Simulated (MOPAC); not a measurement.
# MNDOD run of C2H6MgS2 (SMILES C[S][Mg][S]C)

Aim: the adiabatic ionisation energy of C2H6MgS2 at MNDOD, from 2 runs. 

Program for the calculation: MOPAC 23.2.5.

4 further runs of the same task are left out: 1 that didn't finish, 3 set aside as unsound or not needed.

## 1. Starting point

C2H6MgS2: 11 atoms, total charge 0, spin state singlet. SMILES: `C[S][Mg][S]C`. All atoms were displaced at random from a relaxed shape. The run starts from this shape.

Bond lengths: C1–S2 1.833 Å, S2–Mg3 2.276 Å, Mg3–S4 2.312 Å, S4–C5 1.811 Å, C1–H6 1.099 Å, C1–H7 1.117 Å, C1–H8 1.096 Å, C5–H9 1.102 Å, C5–H10 1.102 Å, C5–H11 1.076 Å. Some angles: C1–S2–Mg3 102.6°, S2–Mg3–S4 178.9°, Mg3–S4–C5 103.0°, S2–C1–H6 112.0°, S2–C1–H7 106.6°, S2–C1–H8 113.0°, S4–C5–H9 111.6°, S4–C5–H10 105.2°, S4–C5–H11 111.3°, H6–C1–H7 107.3°.

## 2. A structure relaxation at MNDOD

job.mop

```
CYCLES=300 MULLIK CHARGE=0 GNORM=0.05 EF SINGLET GRADIENTS DISP MNDOD AUX(PRECISION=6) THREADS=1
job C2H6MgS2

C     -0.639638    -1.380726     2.582354
S     -0.317108    -2.271283     1.013397
Mg     0.703996    -0.683821    -0.258395
S      1.745791     0.899582    -1.581740
C      0.367900     1.640981    -2.493698
H      0.290131    -1.078040     3.083446
H     -1.160792    -2.101911     3.257652
H     -1.290001    -0.508393     2.453481
H     -0.357737     2.118355    -1.815001
H      0.822232     2.431477    -3.112876
H     -0.122489     0.916229    -3.119371
```

Started as:

```bash
$ mopac job.mop
```

job.out:

```text
MOPAC v23.2.5
MNDOD CALCULATION RESULTS
[...]
 *  GNORM      - EXIT WHEN GRADIENT NORM DROPS BELOW 0.050
[...]
           Empirical Formula: C2 H6 S2 Mg  =    11 atoms
      MOLECULAR POINT GROUP   :   C1
[...]
 CYCLE:     1 TIME:   0.004 TIME LEFT:  2.00D  GRAD.:    85.869 HEAT: -21.11121
[...]
 CYCLE:   115 TIME:   0.000 TIME LEFT:  2.00D  GRAD.:     0.045 HEAT: -34.80925
[...]
     SCF FIELD WAS ACHIEVED
[...]
                              SUM =        -34.80925 KCAL/MOL = FINAL HEAT OF FORMATION
          TOTAL ENERGY            =       -743.77750 EV
          ELECTRONIC ENERGY       =      -2205.86447 EV
          CORE-CORE REPULSION     =       1462.08697 EV
          COSMO AREA              =        158.03 SQUARE ANGSTROMS
          COSMO VOLUME            =        138.12 CUBIC ANGSTROMS
          GRADIENT NORM           =          0.04509          =       0.01360 PER ATOM
          IONIZATION POTENTIAL    =          9.306273 EV
          HOMO LUMO ENERGIES (EV) =         -9.306 -0.434
          NO. OF FILLED LEVELS    =         14
          MOLECULAR WEIGHT        =        118.4944         POINT GROUP:  C1
[...]
              NET ATOMIC CHARGES AND DIPOLE CONTRIBUTIONS
  ATOM NO.   TYPE          CHARGE      No. of ELECS.   s-Pop       p-Pop       d-Pop
    1          C           0.124372        3.8756     1.23357     2.64206
    2          S          -0.530157        6.5302     1.60432     4.87815     0.04768
    3         Mg           0.727760        1.2722     0.52834     0.74390
    4          S          -0.531142        6.5311     1.60317     4.88031     0.04767
    5          C           0.124911        3.8751     1.23355     2.64154
    6          H           0.024089        0.9759     0.97591
    7          H           0.008796        0.9912     0.99120
    8          H           0.009198        0.9908     0.99080
    9          H           0.007301        0.9927     0.99270
   10          H           0.011070        0.9889     0.98893
   11          H           0.023803        0.9762     0.97620
 DIPOLE           X         Y         Z       TOTAL
 POINT-CHG.    -0.807     0.692     0.235     1.089
 HYBRID        -0.302     0.258     0.082     0.406
 SUM           -1.110     0.951     0.317     1.495
[...]
 * JOB ENDED NORMALLY *
[...]
```

Wall time 0.42 s (1 thread of Intel Xeon Platinum 8375C at 2.90GHz (Ice Lake), shared host).

Steps, from the record of the run:

```csv
step,energy from the first frame kept (eV),largest force (eV/Å)
0,0.0000,1.6970
5,-0.2767,0.8901
10,-0.3523,0.3621
15,-0.4002,0.2821
20,-0.4651,0.2676
25,-0.5275,0.2952
30,-0.5544,0.1519
35,-0.5595,0.0612
40,-0.5708,0.2270
45,-0.5808,0.2577
50,-0.5844,0.0639
55,-0.5850,0.0227
60,-0.5856,0.0365
65,-0.5899,0.1571
70,-0.5932,0.0368
75,-0.5935,0.0208
80,-0.5938,0.0132
85,-0.5940,0.0152
90,-0.5940,0.0019
95,-0.5940,0.0022
100,-0.5940,0.0090
105,-0.5940,0.0097
110,-0.5940,0.0059
114,-0.5940,0.0012
```

After the run. Bond lengths: C1–S2 1.786 Å, S2–Mg3 2.143 Å, Mg3–S4 2.142 Å, S4–C5 1.786 Å, C1–H6 1.112 Å, C1–H7 1.111 Å, C1–H8 1.111 Å, C5–H9 1.111 Å, C5–H10 1.111 Å, C5–H11 1.112 Å. Some angles: C1–S2–Mg3 143.4°, S2–Mg3–S4 172.9°, Mg3–S4–C5 143.9°, S2–C1–H6 108.4°, S2–C1–H7 110.4°, S2–C1–H8 110.3°, S4–C5–H9 110.5°, S4–C5–H10 110.2°, S4–C5–H11 108.4°, H6–C1–H7 109.2°.

## 3. The doublet cation: a structure relaxation at MNDOD

c2h6mgs2.mop

```
MNDOD GNORM=0.05 CYCLES=300 CHARGE=1 DISP UHF AUX(PRECISION=9) THREADS=1
job C2H6MgS2

C -0.762078 1 -2.283299 1 2.846876 1
S 0.292722 1 -1.325145 1 1.769882 1
Mg 0.373390 1 -0.344820 1 -0.134116 1
S 0.645771 1 0.465014 1 -2.098724 1
C 1.073725 1 1.944274 1 -3.003649 1
H -0.167312 1 -2.597587 1 3.732139 1
H -1.137782 1 -3.186111 1 2.318999 1
H -1.625745 1 -1.670572 1 3.184367 1
H 0.460017 1 2.803419 1 -2.656839 1
H 2.150095 1 2.182054 1 -2.862053 1
H 0.876299 1 1.765344 1 -4.083103 1
```

Started as:

```bash
$ mopac c2h6mgs2.mop
```

c2h6mgs2.out:

```text
MOPAC v23.2.5
MNDOD CALCULATION RESULTS
[...]
 *  GNORM      - EXIT WHEN GRADIENT NORM DROPS BELOW 0.050
[...]
           Empirical Formula: C2 H6 S2 Mg  =    11 atoms
      MOLECULAR POINT GROUP   :   C1
[...]
 CYCLE:     1 TIME:   0.031 TIME LEFT:  2.00D  GRAD.:    19.338 HEAT:  174.5776
[...]
 CYCLE:   160 TIME:   0.008 TIME LEFT:  2.00D  GRAD.:     0.041 HEAT:  167.9660
[...]
     SCF FIELD WAS ACHIEVED
[...]
                              SUM =        167.96600 KCAL/MOL = FINAL HEAT OF FORMATION
          TOTAL ENERGY            =       -734.98450 EV
          ELECTRONIC ENERGY       =      -2185.57246 EV
          CORE-CORE REPULSION     =       1450.58796 EV
          COSMO AREA              =        160.58 SQUARE ANGSTROMS
          COSMO VOLUME            =        141.05 CUBIC ANGSTROMS
          GRADIENT NORM           =          0.04054          =       0.01222 PER ATOM
          IONIZATION POTENTIAL    =         13.583287 EV
          ALPHA SOMO LUMO (EV)    =        -13.654 -5.850
          BETA  SOMO LUMO (EV)    =        -13.583 -8.093
          NO. OF ALPHA ELECTRONS  =         14
          NO. OF BETA  ELECTRONS  =         13
          MOLECULAR WEIGHT        =        118.4944         POINT GROUP:  C1
[...]
              NET ATOMIC CHARGES AND DIPOLE CONTRIBUTIONS
  ATOM NO.   TYPE          CHARGE      No. of ELECS.   s-Pop       p-Pop       d-Pop
    1          C          -0.083654        4.0837     1.25785     2.82581
    2          S           0.246824        5.7532     1.69396     4.00762     0.05159
    3         Mg           0.759102        1.2409     0.49705     0.74385
    4          S          -0.444993        6.4450     1.54697     4.84823     0.04980
    5          C           0.123759        3.8762     1.24232     2.63392
    6          H           0.099741        0.9003     0.90026
    7          H           0.065890        0.9341     0.93411
    8          H           0.100284        0.8997     0.89972
    9          H           0.043751        0.9562     0.95625
   10          H           0.039394        0.9606     0.96061
   11          H           0.049904        0.9501     0.95010
 DIPOLE           X         Y         Z       TOTAL
 POINT-CHG.    -0.319    -2.398     4.982     5.538
 HYBRID        -0.395    -0.227    -0.297     0.544
 SUM           -0.714    -2.625     4.684     5.417
[...]
                    (S**2)  =    0.764542
[...]
 * JOB ENDED NORMALLY *
[...]
```

Run time: 0.94 s. Hardware: 1 thread of Intel Xeon Platinum 8375C at 2.90GHz (Ice Lake), shared host.

The path in brief:

```csv
step,energy from the first frame kept (eV),largest force (eV/Å)
0,0.0000,0.5821
7,-0.2193,0.6609
14,-0.2390,0.0938
21,-0.2549,0.0662
28,-0.2724,0.3164
35,-0.2781,0.0321
42,-0.2797,0.0208
49,-0.2806,0.1681
56,-0.2842,0.0541
63,-0.2848,0.0138
70,-0.2853,0.0149
77,-0.2855,0.0112
84,-0.2856,0.0086
91,-0.2856,0.0593
98,-0.2860,0.0505
105,-0.2861,0.0041
112,-0.2858,0.0796
119,-0.2862,0.0143
126,-0.2864,0.0147
133,-0.2864,0.0076
140,-0.2865,0.0564
147,-0.2867,0.0093
154,-0.2867,0.0033
159,-0.2867,0.0008
```

After the run. Bond lengths: C1–S2 1.781 Å, S2–Mg3 2.381 Å, Mg3–S4 2.058 Å, S4–C5 1.800 Å, C1–H6 1.116 Å, C1–H7 1.111 Å, C1–H8 1.117 Å, C5–H9 1.110 Å, C5–H10 1.110 Å, C5–H11 1.111 Å. Some angles: C1–S2–Mg3 129.0°, S2–Mg3–S4 172.2°, Mg3–S4–C5 162.7°, S2–C1–H6 108.5°, S2–C1–H7 112.6°, S2–C1–H8 108.4°, S4–C5–H9 108.7°, S4–C5–H10 109.2°, S4–C5–H11 108.0°, H6–C1–H7 109.5°.

## 4. Results

At MNDOD:

```
                                                               quantity           value
                                  run 1, MNDOD: total energy at the end    -27.33332 Eh
                                            run 1, MNDOD: dipole moment          1.50 D
                                              run 1, MNDOD: HOMO energy        -9.31 eV
                                              run 1, MNDOD: LUMO energy        -0.43 eV
                                            run 1, MNDOD: HOMO–LUMO gap         8.87 eV
                                        run 1, MNDOD: heat of formation  -34.8 kcal/mol
                                doublet cation: total energy at the end    -27.01018 Eh
                             doublet cation: HOMO energy (over α and β)       -13.58 eV
                             doublet cation: LUMO energy (over α and β)        -8.09 eV
                                      doublet cation: heat of formation  168.0 kcal/mol
                                                   doublet cation: ⟨S²⟩           0.765
adiabatic ionisation energy (to the doublet cation, no zero-point term)        8.793 eV
```

What this shows: The adiabatic ionisation energy (to the doublet cation, no zero-point term) is 8.79 eV (848 kJ/mol). The optimisation (run 1, MNDOD) took 114 steps and changed the energy by -0.594 eV. Mulliken charges (run 1, MNDOD) run from -0.49 on S4 to +1.11 on Mg3. The optimisation (doublet cation) took 159 steps and changed the energy by -0.287 eV.
